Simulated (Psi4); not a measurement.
# MP3/cc-pVDZ run of GeSiH6 (SMILES [SiH3][GeH3])

Aim: the energy change on altering one bond length of GeSiH6 at MP3/cc-pVDZ, from 2 runs. 

Program for the calculation: Psi4 1.11.

4 further runs of the same task are left out: 1 that didn't finish, 3 set aside as unsound or not needed. Runs told in other sessions of the task aren't counted.

**1. The structure to begin with**

GeSiH6 has 8 atoms, charge 0, and is taken as a singlet. As SMILES, `[SiH3][GeH3]`. The shape is that of a PBE0-D4/def2-TZVP optimisation.

Bond lengths: Si1–Ge2 2.378 Å, Si1–H3 1.487 Å, Si1–H4 1.487 Å, Si1–H5 1.487 Å, Ge2–H6 1.538 Å, Ge2–H7 1.538 Å, Ge2–H8 1.538 Å. Some angles: Si1–Ge2–H6 110.6°, Si1–Ge2–H7 110.6°, Si1–Ge2–H8 110.6°, Ge2–Si1–H3 110.1°, Ge2–Si1–H4 110.1°, Ge2–Si1–H5 110.1°, H6–Ge2–H7 108.3°, H6–Ge2–H8 108.3°, H7–Ge2–H8 108.3°, H3–Si1–H4 108.8°.

**2. The energy at MP3/cc-pVDZ**

The input, geh6si.xyz:

```xyz
8
GeH6Si
Si    -0.516700     0.386500    -1.010200
Ge     0.529700    -0.393800     0.977400
H     -1.894900     0.857200    -0.710900
H     -0.590800    -0.708400    -2.013300
H      0.260800     1.514500    -1.587400
H      0.619100     0.733600     2.019400
H      1.954300    -0.890500     0.679100
H     -0.269300    -1.556200     1.590100
```

The input, geh6si.py:

```python
import psi4

psi4.set_memory('2200 MB')
psi4.set_num_threads(1)
psi4.core.set_output_file('run.log', False)

with open('geh6si.xyz') as f:
    atoms = ''.join(f.readlines()[2:])
geom = psi4.geometry('0 1\n' + atoms + 'symmetry c1')

options = {'reference': 'rhf', 'puream': True, 'e_convergence': 1e-09, 'd_convergence': 1e-08, 'scf_type': 'pk', 'num_frozen_docc': 14, 'mp_type': 'conv'}
psi4.set_options(options)

result, w = psi4.energy('mp3/cc-pVDZ', molecule=geom, return_wfn=True)
print(f'total energy {result:.8f} hartree = {result * 27.211386:.5f} eV')
```

Command:

```bash
$ python geh6si.py
```

run.log, cut to the lines that bear on the results:

```text
[...]
  Running in c1 symmetry.
[...]
  Nuclear repulsion =  172.848354194366692
[...]
  Multiplicity = 1
[...]
  Nalpha       = 26
  Nbeta        = 26
[...]
    Number of basis functions: 75
[...]
   @RHF iter   1: -2367.04641165686417   -3.80396e+00   1.49042e-02 DIIS/ADIIS
[...]
   @RHF iter  10: -2367.74435256344350   -8.64020e-12   3.25526e-09 DIIS
[...]
    Orbital Energies [Eh]
    ---------------------
    Doubly Occupied:
       1A   -405.283952     2A    -68.782720     3A    -52.186973
       4A    -46.275756     5A    -46.275645     6A    -46.275644
       7A     -7.203829     8A     -6.133731     9A     -5.178458
      10A     -5.178458    11A     -5.178285    12A     -4.239493
      13A     -4.239446    14A     -4.239445    15A     -1.645560
      16A     -1.645558    17A     -1.644256    18A     -1.641657
      19A     -1.641655    20A     -0.764235    21A     -0.683023
      22A     -0.495509    23A     -0.495482    24A     -0.462466
      25A     -0.462440    26A     -0.398739
[...]
  @RHF Final Energy: -2367.74435256344350
   => Energetics <=
    Nuclear Repulsion Energy =            172.8483541943666921
    One-Electron Energy =               -3643.8805848132524261
    Two-Electron Energy =                1103.2878780554426612
    Total Energy =                      -2367.7443525634434991
[...]
 Multipole Moments:
 ------------------------------------------------------------------------------------
     Multipole            Electronic (a.u.)      Nuclear  (a.u.)        Total (a.u.)
 ------------------------------------------------------------------------------------
 L = 1.  Multiply by 2.5417464519 to convert [e a0] to [Debye]
 Dipole X            :          4.0220165           -4.0468023           -0.0247858
 Dipole Y            :         -3.0016906            3.0197182            0.0180276
 Dipole Z            :          7.6408029           -7.6876906           -0.0468877
 Magnitude           :                                                    0.0560160
[...]
	SCS-MP2 Total Energy (a.u.)        : -2367.98958516883249
	SOS-MP2 Total Energy (a.u.)        : -2367.99643432233461
[...]
	SOS-PI-MP2 Total Energy (a.u.)     : -2368.01582522686476
[...]
	MP2 Total Energy (a.u.)            : -2367.97588686182871
[...]
	SCS-MP3 Total Energy (a.u.)        : -2367.99958232190693
[...]
	MP3 Total Energy (a.u.)            : -2368.01587547412555
[...]
```

Standard output:

```text
total energy -2368.01587547 hartree = -64436.99404 eV
```

Wall time 30 s (1 thread of Intel Xeon Platinum 8259CL at 2.50GHz (Skylake/Cascade Lake), shared host); peak memory 0.47 GiB.

**3. The distorted shape, same level**

The input, geh6si.xyz:

```xyz
8
GeH6Si
Si    -0.905431    -0.177473    -0.721614
Ge     0.140969    -0.957773     1.265986
H     -2.283631     0.293227    -0.422314
H     -0.979531    -1.272373    -1.724714
H      0.260800     1.514500    -1.587400
H      0.230369     0.169627     2.307986
H      1.565569    -1.454473     0.967686
H     -0.658031    -2.120173     1.878686
```

The input, run_ase.py:

```python
import numpy as np
from ase.calculators.psi4 import Psi4
from ase.io import read

mol = read('geh6si.xyz')
calc = Psi4(atoms=mol, method='mp3', basis='cc-pVDZ', memory='2200MB', num_threads=1, charge=0, multiplicity=1, label='psi4-calc')
calc.psi4.set_options({'puream': True, 'e_convergence': 1e-09, 'd_convergence': 1e-08, 'scf_type': 'pk', 'num_frozen_docc': 14, 'mp_type': 'conv'})
mol.calc = calc

print(f'energy: {mol.get_potential_energy():.6f} eV')
```

Command:

```bash
$ python run_ase.py
```

psi4-calc.dat, cut to the lines that bear on the results:

```text
[...]
  Running in c1 symmetry.
[...]
  Nuclear repulsion =  170.256902218182489
[...]
  Multiplicity = 1
[...]
  Nalpha       = 26
  Nbeta        = 26
[...]
    Number of basis functions: 75
[...]
   @RHF iter   1: -2366.95694802871776   -3.91336e+00   1.49325e-02 DIIS/ADIIS
[...]
   @RHF iter  10: -2367.66479348393932   -1.04592e-11   5.18796e-09 DIIS
[...]
    Orbital Energies [Eh]
    ---------------------
    Doubly Occupied:
       1A   -405.295202     2A    -68.829150     3A    -52.198120
       4A    -46.286970     5A    -46.286780     6A    -46.286766
       7A     -7.214962     8A     -6.172578     9A     -5.189683
      10A     -5.189473    11A     -5.189435    12A     -4.278178
      13A     -4.278167    14A     -4.277890    15A     -1.656548
      16A     -1.656509    17A     -1.655773    18A     -1.652807
      19A     -1.652734    20A     -0.766833    21A     -0.677706
      22A     -0.509069    23A     -0.482404    24A     -0.471437
      25A     -0.424104    26A     -0.372963
[...]
  @RHF Final Energy: -2367.66479348393932
   => Energetics <=
    Nuclear Repulsion Energy =            170.2569022181824892
    One-Electron Energy =               -3637.9389086550982029
    Two-Electron Energy =                1100.0172129529760241
    Total Energy =                      -2367.6647934839397749
[...]
 Multipole Moments:
 ------------------------------------------------------------------------------------
     Multipole            Electronic (a.u.)      Nuclear  (a.u.)        Total (a.u.)
 ------------------------------------------------------------------------------------
 L = 1.  Multiply by 2.5417464519 to convert [e a0] to [Debye]
 Dipole X            :          3.4031656           -3.6688503           -0.2656847
 Dipole Y            :         -4.0158184            3.5680530           -0.4477653
 Dipole Z            :          8.2402248           -7.9682746            0.2719502
 Magnitude           :                                                    0.5874002
[...]
	SCS-MP2 Total Energy (a.u.)        : -2367.91459411454298
	SOS-MP2 Total Energy (a.u.)        : -2367.92192405703736
[...]
	SOS-PI-MP2 Total Energy (a.u.)     : -2367.94170333189095
[...]
	MP2 Total Energy (a.u.)            : -2367.89993422955331
[...]
	SCS-MP3 Total Energy (a.u.)        : -2367.92505269743515
[...]
	MP3 Total Energy (a.u.)            : -2367.94176856112199
[...]
```

On the terminal:

```text
energy: -64434.977548 eV
```

It took 30 s on 1 thread of Intel Xeon Platinum 8259CL at 2.50GHz (Skylake/Cascade Lake), shared host; peak memory 0.51 GiB.

**4. Results**

At MP3/cc-pVDZ, 14 core orbitals frozen:

| quantity | value |
| --- | --- |
| first shape: total energy | -2368.01588 Eh |
| first shape: HOMO energy (Hartree–Fock orbitals) | -10.85 eV |
| first shape: LUMO energy (Hartree–Fock orbitals) | 3.88 eV |
| first shape: HOMO–LUMO gap (Hartree–Fock orbitals) | 14.73 eV |
| first shape: correlation energy (14 core orbitals frozen) | -271.5 mEh |
| distorted shape: total energy | -2367.94177 Eh |
| distorted shape: HOMO energy (Hartree–Fock orbitals) | -10.15 eV |
| distorted shape: LUMO energy (Hartree–Fock orbitals) | 1.65 eV |
| distorted shape: HOMO–LUMO gap (Hartree–Fock orbitals) | 11.80 eV |
| distorted shape: correlation energy (14 core orbitals frozen) | -277.0 mEh |
| energy change with the Si1–H5 bond stretched from 1.487 to 2.230 Å | 2.017 eV |

What this shows: With the Si1–H5 bond stretched from 1.487 to 2.230 Å the energy rises by 2.02 eV (47 kcal/mol). The first shape isn't relaxed at this level, so the change isn't measured from a minimum.
